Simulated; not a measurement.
# TeAs: a trial structure relaxed, part 3 of 3

Aim: relax TeAs from this start, CrB type (Cmcm, No. 63), and see where it ends.

DFT PBE, scalar-relativistic, plane waves, PAW. Earlier steps stand in the parts before.

## 4. Relaxing cell and atoms (candidate A)

Contents of input.yaml:

```yaml
crystal:
  lattice:
    - [2.0754628474, -6.1158830067, 0.0]
    - [2.0754628474, 6.1158830067, 0.0]
    - [0.0, 0.0, 5.1207060586]
  atoms:
    - { symbol: Te, position: [0.8359469347, 0.1640530653, 0.75] }
    - { symbol: Te, position: [0.1640530653, 0.8359469347, 0.25] }
    - { symbol: As, position: [0.4718179793, 0.5281820207, 0.75] }
    - { symbol: As, position: [0.5281820207, 0.4718179793, 0.25] }
basis:
  ecutwfc: 420
kpoints:
  mp_grid: { grid: [12, 12, 10] }
hamiltonian:
  xc: pbe
scf:
  occupations: { method: gaussian, width: 0.1 }
output:
  forces: true
  stress: true
  eigenvalues: true
relax:
  adjacent_minimum: "off"
  f_tol: 0.01
  max_steps: 80
  cell: { stress_tol: 0.05 }
```

Launch:

```console
$ dft run input.yaml --threads 1 --pin off --max-ram 2560MiB --backend cpu --events-out ev --progress --plain --runs-dir out
```

The program printed:

```text
Warning: RAYON_NUM_THREADS=1 ignored (pool sized by the plan → 1); use --threads N
Engine: dft, x86_64-unknown-linux-gnu
Pseudopotentials: kind: paw
Pseudopotential: Te, paw, valence charge 16, recommended cutoff 420 eV (normal), Te.paw
Pseudopotential: As, paw, valence charge 15, recommended cutoff 420 eV (normal), As.paw
Functional definition: PBE
  parameter kappa = 0.804
  parameter beta = 0.06672455060314922
  exchange = pbe_x(kappa = kappa, mu = beta*pi^2/3)
  correlation = pbe_c(beta = beta)
Crystal: 4 atoms, lattice volume = 129.997 Å³
Basis set: ecut = 420 eV, 2523 PW (Γ), exchange–correlation on 90×90×72 points (8 copies of the dense FFT grid, shifted against one another)
Bands: 38, of which v1, the nominal top of the filled ones, is band 31 counted from 1 (30 counted from 0)
Symmetry: 8 space group operations
Space group: Cmcm (ITA 63), of the structure as read, at distance tolerance 5.1e-5 Å
k-points: 258 of 1440
Non-local potential: Te, projectors of the file, l = 0: 2, l = 1: 2, l = 2: 2, l = 3: 2
Non-local potential: As, projectors of the file, l = 0: 2, l = 1: 2, l = 2: 3, l = 3: 1
PAW form: soft (Blöchl's): semilocal exchange-correlation on the pseudo side does not see the compensation charge
PAW one-centre angular grid: Te, 590 points (default); XC on 64 Gauss nodes
PAW one-centre angular grid: As, 590 points (default); XC on 64 Gauss nodes
Initial density: superposition of atomic densities (neutral atoms: chi_scale 0, normalization atom), corrected by the library's trained network
Initial wavefunctions: pseudopotential atomic-orbital guess
Functional: x = pbe(κ = 0.804, μ = 0.2195149727645171), c = pbe(β = 0.06672455060314922)
SCF iter   1: F=—  HF=-23671.652645 eV  |F-HF|=—  |Δ(HF+E_count)|=         —  Δρ=3.16e-3  dr2=3.65e-2  ethr=1.77e-3  ⟨swp⟩=7.0  Hψ=41204  notcnv=0
preconditioner: auto → LDOS  [metal: Δε(μ)=0.001 eV  Ē_g=8.993 eV  σ=0.100 eV  W_gap=0.01  n_scr=30 (ndim 8)  ℏωp=15.3 eV  f_vac=0.072  D(μ)=1.64/eV (n_scr^D=4)  β→1.0]
SCF iter   2: F=—  HF=-23671.652226 eV  |F-HF|=—  |Δ(HF+E_count)|=   4.19e-4  Δρ=2.92e-3  dr2=3.30e-2  ethr=5.89e-5  ⟨swp⟩=3.0  Hψ=21361  notcnv=0  defer=478
SCF iter   3: F=—  HF=-23671.644451 eV  |F-HF|=—  |Δ(HF+E_count)|=   7.78e-3  Δρ=5.41e-4  dr2=1.06e-3  ethr=5.33e-5  ⟨swp⟩=2.1  Hψ=12945  notcnv=0  defer=478
SCF iter   4: F=—  HF=-23671.644348 eV  |F-HF|=—  |Δ(HF+E_count)|=   1.03e-4  Δρ=1.96e-4  dr2=7.90e-5  ethr=1.70e-6  ⟨swp⟩=2.0  Hψ=17336  notcnv=0  defer=478
SCF iter   5: F=—  HF=-23671.644342 eV  |F-HF|=—  |Δ(HF+E_count)|=   5.72e-6  Δρ=4.11e-5  dr2=1.97e-6  ethr=1.27e-7  ⟨swp⟩=2.0  Hψ=17382  notcnv=0  defer=441
SCF iter   6: F=—  HF=-23671.644343 eV  |F-HF|=—  |Δ(HF+E_count)|=   1.04e-6  Δρ=1.48e-5  dr2=3.02e-7  ethr=3.17e-9  ⟨swp⟩=2.0  Hψ=17359  notcnv=0  defer=437
SCF iter   7: F=-23671.644343 eV  HF=-23671.644343 eV  |F-HF|=1.09e-8  |Δ(HF+E_count)|=   1.73e-7  Δρ=3.39e-6  dr2=1.46e-8  ethr=1.61e-10  ⟨swp⟩=10.1  Hψ=42482  notcnv=0
SCF 1 converged in 7 iterations: F = -23671.644343 eV  dr2 = 1.46e-8
relax step   1: F+E_penalty+E_count = -23671.64434346 eV  Δ(F+E_penalty+E_count) = +0.000e0 eV  max|allowed force component| = 4.390e-1 eV/Å  Δτ_max = 0.0000 Å  P = +0.849 GPa  Ω = 129.997 Å³  (7 SCF iters, dr2 threshold 1.00e-7 eV, accepted)
Crystal: 4 atoms, lattice volume = 130.658 Å³
Basis set: ecut = 420 eV, 2511 PW (Γ), exchange–correlation on 90×90×72 points (8 copies of the dense FFT grid, shifted against one another)
Initial density: handed on by an earlier stage of this run
Initial wavefunctions: those handed on with the density
iter 1 solved again at ethr=4.25e-5 eV; its pass at ethr=3.10e-3 eV (dr2=2.64e-2 eV) is discarded
SCF iter   1: F=—  HF=-23671.825045 eV  |F-HF|=—  |Δ(HF+E_count)|=         —  Δρ=5.39e-3  dr2=2.61e-2  ethr=4.25e-5  ⟨swp⟩=1.8  Hψ=55840  notcnv=0
preconditioner: auto → LDOS  [metal: Δε(μ)=0.010 eV  Ē_g=8.882 eV  σ=0.100 eV  W_gap=0.06  n_scr=32 (ndim 8)  ℏωp=15.2 eV  f_vac=0.052  D(μ)=1.60/eV (n_scr^D=4)  β→1.0]
SCF iter   2: F=—  HF=-23671.826690 eV  |F-HF|=—  |Δ(HF+E_count)|=   1.64e-3  Δρ=1.78e-3  dr2=1.21e-2  ethr=4.21e-5  ⟨swp⟩=2.0  Hψ=16856  notcnv=0
SCF iter   3: F=—  HF=-23671.824643 eV  |F-HF|=—  |Δ(HF+E_count)|=   2.05e-3  Δρ=7.03e-4  dr2=2.35e-3  ethr=1.95e-5  ⟨swp⟩=3.0  Hψ=18334  notcnv=0
SCF iter   4: F=—  HF=-23671.824205 eV  |F-HF|=—  |Δ(HF+E_count)|=   4.39e-4  Δρ=1.91e-4  dr2=8.62e-5  ethr=3.78e-6  ⟨swp⟩=2.8  Hψ=17043  notcnv=0
SCF iter   5: F=—  HF=-23671.824193 eV  |F-HF|=—  |Δ(HF+E_count)|=   1.16e-5  Δρ=5.98e-5  dr2=6.06e-6  ethr=1.39e-7  ⟨swp⟩=2.0  Hψ=17848  notcnv=0
SCF iter   6: F=-23671.824195 eV  HF=-23671.824195 eV  |F-HF|=2.76e-7  |Δ(HF+E_count)|=   1.61e-6  Δρ=1.39e-5  dr2=2.77e-7  ethr=6.45e-10  ⟨swp⟩=5.5  Hψ=52891  notcnv=0
SCF 2 converged in 6 iterations: F = -23671.824195 eV  dr2 = 2.77e-7
relax step   2: F+E_penalty+E_count = -23671.82419502 eV  Δ(F+E_penalty+E_count) = -1.799e-1 eV  max|allowed force component| = 3.191e-1 eV/Å  Δτ_max = 0.1687 Å  P = -0.880 GPa  Ω = 130.658 Å³  energy of the carried Pulay correction = -8.382e-5 eV  (6 SCF iters, dr2 threshold 4.00e-7 eV, accepted)
Crystal: 4 atoms, lattice volume = 130.901 Å³
Basis set: ecut = 420 eV, 2565 PW (Γ), exchange–correlation on 90×90×72 points (8 copies of the dense FFT grid, shifted against one another)
iter 1 solved again at ethr=8.32e-5 eV; its pass at ethr=3.10e-3 eV (dr2=5.16e-2 eV) is discarded
SCF iter   1: F=—  HF=-23671.838472 eV  |F-HF|=—  |Δ(HF+E_count)|=         —  Δρ=8.83e-3  dr2=5.37e-2  ethr=8.32e-5  ⟨swp⟩=1.7  Hψ=57152  notcnv=0
preconditioner: auto → LDOS  [metal: Δε(μ)=0.014 eV  Ē_g=8.882 eV  σ=0.100 eV  W_gap=0.08  n_scr=32 (ndim 8)  ℏωp=15.2 eV  f_vac=0.067  D(μ)=1.57/eV (n_scr^D=4)  β→1.0]
SCF iter   2: F=—  HF=-23671.847955 eV  |F-HF|=—  |Δ(HF+E_count)|=   9.48e-3  Δρ=2.78e-3  dr2=2.02e-2  ethr=8.32e-5  ⟨swp⟩=2.2  Hψ=19702  notcnv=0
SCF iter   3: F=—  HF=-23671.843088 eV  |F-HF|=—  |Δ(HF+E_count)|=   4.87e-3  Δρ=1.41e-3  dr2=4.60e-3  ethr=3.26e-5  ⟨swp⟩=2.0  Hψ=18971  notcnv=0
SCF iter   4: F=—  HF=-23671.841813 eV  |F-HF|=—  |Δ(HF+E_count)|=   1.28e-3  Δρ=3.38e-4  dr2=2.79e-4  ethr=7.43e-6  ⟨swp⟩=2.0  Hψ=17726  notcnv=0
SCF iter   5: F=—  HF=-23671.841736 eV  |F-HF|=—  |Δ(HF+E_count)|=   7.66e-5  Δρ=6.67e-5  dr2=1.18e-5  ethr=4.50e-7  ⟨swp⟩=2.0  Hψ=17824  notcnv=0
SCF iter   6: F=-23671.841736 eV  HF=-23671.841736 eV  |F-HF|=9.44e-8  |Δ(HF+E_count)|=   3.21e-7  Δρ=1.77e-5  dr2=3.63e-7  ethr=6.45e-10  ⟨swp⟩=6.1  Hψ=57181  notcnv=0
SCF 3 converged in 6 iterations: F = -23671.841736 eV  dr2 = 3.63e-7
relax step   3: F+E_penalty+E_count = -23671.84173585 eV  Δ(F+E_penalty+E_count) = -1.754e-2 eV  max|allowed force component| = 4.221e-1 eV/Å  Δτ_max = 0.1950 Å  P = -0.490 GPa  Ω = 130.901 Å³  energy of the carried Pulay correction = -1.146e-4 eV  (6 SCF iters, dr2 threshold 4.00e-7 eV, accepted)
[... 11 lines left out ...]
relax step   4: F+E_penalty+E_count = -23671.88348180 eV  Δ(F+E_penalty+E_count) = -4.175e-2 eV  max|allowed force component| = 4.080e-2 eV/Å  Δτ_max = 0.1412 Å  P = -0.101 GPa  Ω = 130.832 Å³  energy of the carried Pulay correction = -1.058e-4 eV  (6 SCF iters, dr2 threshold 4.00e-7 eV, accepted)
[... 10 lines left out ...]
relax step   5: F+E_penalty+E_count = -23671.88608219 eV  Δ(F+E_penalty+E_count) = -2.600e-3 eV  max|allowed force component| = 4.943e-2 eV/Å  Δτ_max = 0.0063 Å  P = -0.030 GPa  Ω = 131.111 Å³  energy of the carried Pulay correction = -1.410e-4 eV  (5 SCF iters, dr2 threshold 2.93e-7 eV, accepted)
[... 11 lines left out ...]
relax step   6: F+E_penalty+E_count = -23671.88681269 eV  Δ(F+E_penalty+E_count) = -7.305e-4 eV  max|allowed force component| = 1.022e-2 eV/Å  Δτ_max = 0.0264 Å  P = +0.065 GPa  Ω = 132.213 Å³  energy of the carried Pulay correction = -2.794e-4 eV  (6 SCF iters, dr2 threshold 1.53e-7 eV, accepted)
[... 11 lines left out ...]
relax step   7: F+E_penalty+E_count = -23671.88690341 eV  Δ(F+E_penalty+E_count) = -9.072e-5 eV  max|allowed force component| = 1.040e-2 eV/Å  Δτ_max = 0.0151 Å  P = -0.085 GPa  Ω = 133.881 Å³  energy of the carried Pulay correction = -4.866e-4 eV  (6 SCF iters, dr2 threshold 1.57e-8 eV, accepted)
[... 10 lines left out ...]
relax step   8: F+E_penalty+E_count = -23671.88706969 eV  Δ(F+E_penalty+E_count) = -1.663e-4 eV  max|allowed force component| = 1.048e-3 eV/Å  Δτ_max = 0.0020 Å  P = +0.008 GPa  Ω = 133.355 Å³  energy of the carried Pulay correction = -4.215e-4 eV  (5 SCF iters, dr2 threshold 2.56e-8 eV, accepted)
Basis set: ecut = 420 eV, 2613 PW (Γ), exchange–correlation on 90×90×80 points (8 copies of the dense FFT grid, shifted against one another)
Initial wavefunctions: pseudopotential atomic-orbital guess (no wavefunctions were taken with the density)
iter 1 solved again at ethr=2.76e-7 eV; its pass at ethr=3.10e-3 eV (dr2=1.71e-4 eV) is discarded
SCF iter   1: F=—  HF=-23671.885970 eV  |F-HF|=—  |Δ(HF+E_count)|=         —  Δρ=2.38e-4  dr2=2.39e-6  ethr=2.76e-7  ⟨swp⟩=3.0  Hψ=63606  notcnv=0
preconditioner: auto → LDOS  [metal: Δε(μ)=0.005 eV  Ē_g=8.923 eV  σ=0.100 eV  W_gap=0.03  n_scr=32 (ndim 8)  ℏωp=15.1 eV  f_vac=0.094  D(μ)=1.44/eV (n_scr^D=4)  β→1.0]
SCF iter   2: F=—  HF=-23671.887894 eV  |F-HF|=—  |Δ(HF+E_count)|=   1.92e-3  Δρ=1.11e-5  dr2=3.18e-7  ethr=3.86e-9  ⟨swp⟩=2.2  Hψ=16760  notcnv=0
SCF iter   3: F=—  HF=-23671.887894 eV  |F-HF|=—  |Δ(HF+E_count)|=   1.38e-8  Δρ=7.41e-6  dr2=1.48e-7  ethr=5.13e-10  ⟨swp⟩=2.0  Hψ=17837  notcnv=0
SCF iter   4: F=—  HF=-23671.887894 eV  |F-HF|=—  |Δ(HF+E_count)|=   2.10e-8  Δρ=1.52e-6  dr2=6.83e-9  ethr=2.39e-10  ⟨swp⟩=2.0  Hψ=17817  notcnv=0
SCF iter   5: F=—  HF=-23671.887894 eV  |F-HF|=—  |Δ(HF+E_count)|=  9.31e-10  Δρ=5.36e-7  dr2=8.35e-10  ethr=1.10e-11  ⟨swp⟩=3.0  Hψ=17798  notcnv=0
SCF iter   6: F=—  HF=-23671.887894 eV  |F-HF|=—  |Δ(HF+E_count)|=  6.18e-11  Δρ=1.75e-7  dr2=6.25e-11  ethr=1.35e-12  ⟨swp⟩=2.0  Hψ=12228  notcnv=0
SCF iter   7: F=-23671.887894 eV  HF=-23671.887894 eV  |F-HF|=3.64e-12  |Δ(HF+E_count)|=  3.27e-11  Δρ=5.70e-8  dr2=7.81e-12  ethr=1.00e-12  ⟨swp⟩=5.1  Hψ=32426  notcnv=0
SCF 9 converged in 7 iterations: F = -23671.887894 eV  dr2 = 7.81e-12
relax step   9: F+E_penalty+E_count = -23671.88789362 eV  Δ(F+E_penalty+E_count) = -8.239e-4 eV  max|allowed force component| = 8.714e-4 eV/Å  Δτ_max = 0.0000 Å  P = +0.016 GPa  Ω = 133.355 Å³  stress off target by 3.78e-2 GPa  SCF on the basis re-selected at this cell (its energy is not comparable with the rows above)  (7 SCF iters)
basis re-selected at this cell: Δ(F+E_penalty+E_count) = -8.239e-4 eV, ΔP = +0.008 GPa vs the last step (what re-selecting the basis moved, of the pressure what is left beyond the Pulay correction that the steps carried, after the strain that the cell walked since its last selection, with what the two solves' SCF thresholds leave and, on support functions, any second-order correction that the steps lacked; it is no measure of the basis error at this ecutwfc). The dense FFT grid was sized anew with the basis: this SCF ran on 45×45×40 points, the steps before it on 45×45×36, so part of this shift can come from that change (see relax.cell in the input reference). This SCF's stress stands 3.78e-2 GPa from its target on what of the cell is left free (relax.cell.stress_tol is 5.00e-2 GPa) and its largest allowed force component is 8.71e-4 eV/Å (relax.f_tol is 1.00e-2 eV/Å): within both
SCF converged after 7 iterations
Free energy (F): -23671.887894 eV
Harris-Foulkes:  -23671.887894 eV  (|F-HF|=3.64e-12)
Internal energy: -23671.880701 eV  (E = F + TS)
E sigma→0 (E₀):  -23671.884297 eV
Entropy (-TS):   -0.007193 eV (-1.798 meV/atom)
Fermi energy:    7.250060 eV
--- Per-component energies (eV) ---
  E_band       = -1152.640682
  E_kinetic    = 562.661368
  E_local      = -7313.456855  (includes V_loc(G=0)·N_el)
  E_nonlocal   = -1962.085033
  E_hartree    = 4108.593201
  E_xc         = -404.968223
  E_vxc        = -363.695325  (∫ρ·V_xc dr)
  E_paw        = -12993.356042  (= ΣΔE_a)
  E_vpaw       = -293.251037  (= ΣTr[D̂ρ^β])
  E_aug_tail   = -0.000356  (compensation charges beyond the density's cutoff)
  E_ewald      = -5669.268760
  E_smearing   = -0.007193  (= −TS)
  E_closure    = 0.000000  (closes the sum)
  Σ components = -23671.887894   (vs F -23671.887894, Δ=0.00e0)
--- Forces (eV/Å), atoms counted from 1 ---
  atom   1  Te    -0.00000000     0.00030136    -0.00000000
  atom   2  Te     0.00000000    -0.00030136     0.00000000
  atom   3  As    -0.00000000    -0.00087138    -0.00000000
  atom   4  As     0.00000000     0.00087138     0.00000000
  max |Σ_I F_I| component: 8.67e-19 eV/Å
--- Stress (GPa, compression-positive) ---
       -0.000543      -0.000000      -0.000000
       -0.000000       0.010649      -0.000000
       -0.000000      -0.000000       0.037776
  P = ⅓ Tr σ = 0.0160 GPa (0.160 kbar)
--- Band table (eV; the first three rows and the last of 258) ---
  k-point 0: bands = ["-30.0707", "-30.0699", "-30.0639", "-30.0635", "-29.8754", "-29.8744", "-29.8372", "-29.8351", "-29.7948", "-29.7941", "-29.1709", "-29.1645", "-29.1633", "-29.1615", "-29.1435", "-29.1430", "-29.1246", "-29.1212", "-29.1055", "-29.0784", "-6.7844", "-5.3066", "-2.5254", "-0.8375", "1.7841", "4.0884", "4.2831", "4.4152", "4.9962", "5.8215", "5.8698", "7.7859", "8.4457", "9.4570", "9.5588", "12.3865", "12.5187", "13.1133"]
  k-point 1: bands = ["-30.0707", "-30.0699", "-30.0639", "-30.0636", "-29.8754", "-29.8744", "-29.8371", "-29.8351", "-29.7947", "-29.7942", "-29.1705", "-29.1646", "-29.1633", "-29.1616", "-29.1425", "-29.1424", "-29.1238", "-29.1218", "-29.1062", "-29.0798", "-6.7535", "-5.3478", "-2.5040", "-0.9587", "1.9648", "4.1117", "4.2767", "4.2918", "4.9776", "5.9257", "5.9729", "7.8234", "8.4091", "9.4384", "9.5186", "11.9529", "12.5772", "13.1220"]
  k-point 2: bands = ["-30.0707", "-30.0700", "-30.0638", "-30.0636", "-29.8753", "-29.8745", "-29.8370", "-29.8353", "-29.7947", "-29.7942", "-29.1696", "-29.1648", "-29.1632", "-29.1617", "-29.1409", "-29.1393", "-29.1233", "-29.1215", "-29.1082", "-29.0840", "-6.6626", "-5.4662", "-2.4406", "-1.2299", "2.3589", "3.9720", "4.1798", "4.4106", "4.9219", "6.1366", "6.2351", "7.8994", "8.3029", "9.3883", "9.4220", "10.9422", "12.7803", "13.0762"]
  k-point 257: bands = ["-30.0703", "-30.0703", "-30.0637", "-30.0637", "-29.8749", "-29.8749", "-29.8361", "-29.8361", "-29.7944", "-29.7944", "-29.1664", "-29.1664", "-29.1625", "-29.1625", "-29.1321", "-29.1321", "-29.1216", "-29.1216", "-29.1056", "-29.1056", "-6.0687", "-6.0687", "-2.2160", "-2.2160", "4.3493", "4.3493", "4.5380", "4.5380", "5.0269", "5.0269", "7.1631", "7.1631", "8.5608", "8.5608", "9.4203", "9.4203", "12.3837", "12.3837"]
--- Relaxed structure (8 steps of the walk, 8 accepted, 1 SCFs on fresh bases) ---
  F+E_penalty+E_count = -23671.88789362 eV   max|allowed force component| = 8.714e-4 eV/Å   (the final SCF, on the basis selected at the relaxed cell)
  cell:  # Å, volume = 133.3549 Å³
    - [1.9161568772395936, -6.306237169803576, -3.690382347643239e-17]
    - [1.9161568772395936, 6.306237169803576, 3.690382347643239e-17]
    - [-3.479939748605091e-33, 3.089883051298563e-17, 5.517950185735196]
  atoms:
    - { symbol: Te, position: [0.8439020803331347, 0.1560979196668652, 0.7500000000000001] }
    - { symbol: Te, position: [0.1560979196668652, 0.8439020803331347, 0.25] }
    - { symbol: As, position: [0.48909781623765863, 0.5109021837623413, 0.7500000000000001] }
    - { symbol: As, position: [0.5109021837623413, 0.48909781623765863, 0.25] }
```

It took 8.8 min on 1 thread of Intel Xeon Platinum 8488C (Sapphire Rapids), shared host; peak memory 1.1 GiB.

Step by step:

| step | energy from step 1 (eV/cell) | largest force component (eV/Å) | pressure (GPa) | volume (Å³) |
| --- | --- | --- | --- | --- |
| 1 | 0.0000 | 0.4390 | 0.85 | 130.00 |
| 2 | -0.1799 | 0.3191 | -0.88 | 130.66 |
| 3 | -0.1974 | 0.4221 | -0.49 | 130.90 |
| 4 | -0.2391 | 0.0408 | -0.10 | 130.83 |
| 5 | -0.2417 | 0.0494 | -0.03 | 131.11 |
| 6 | -0.2425 | 0.0102 | 0.07 | 132.21 |
| 7 | -0.2426 | 0.0104 | -0.09 | 133.88 |
| 8 | -0.2427 | 0.0010 | 0.01 | 133.35 |
| 9 | -0.2436 | 0.0009 | 0.02 | 133.35 |

Step 1 is the start. Step 9 repeats the geometry before it on a plane-wave basis chosen anew for that cell, so its energy need not be comparable with the rows above.

Lengths and angles in the start's conventional setting:

|  | before | after | change |
| --- | --- | --- | --- |
| a (Å) | 4.151 | 3.832 | -7.7 % |
| b (Å) | 12.232 | 12.612 | +3.1 % |
| c (Å) | 5.121 | 5.518 | +7.8 % |
| volume (Å³/atom) | 32.50 | 33.34 | +2.6 % |
| shortest distance (Å) | 2.652 | 2.651 | 0.0 % |
| space group (0.01 Å) | Cmcm | Cmcm | same |

The run keeps the 8 symmetry operations of the start, so it could not have lowered the symmetry.

## 5. What came out

What follows sums up all 3 parts.

Formation energies count from the elements, computed with the same settings in runs not shown here.

Rows marked E are candidates relaxed earlier by the same steps.

```
candidate                        start  space group at the end  atoms  volume (Å³/atom)  energy above the lowest (meV/atom)  gap on the mesh (eV)  formation energy (eV/atom)
        A      CrB type (Cmcm, No. 63)                    Cmcm      4             33.34                                 0.0                  0.00                      +0.076
       E1  CoSn type (P6/mmm, No. 191)                  P6/mmm      6             29.41                               455.7                  0.00                      +0.532
```

In words: The lowest is A, in Cmcm; E1 follows 456 meV/atom higher. Other structures, not tried here, may lie lower. The lowest formation energy here, +0.08 eV/atom, is positive, so the elements lie lower than the structures tried; another structure of the compound can lie lower. Spin-orbit coupling is left out for Te.
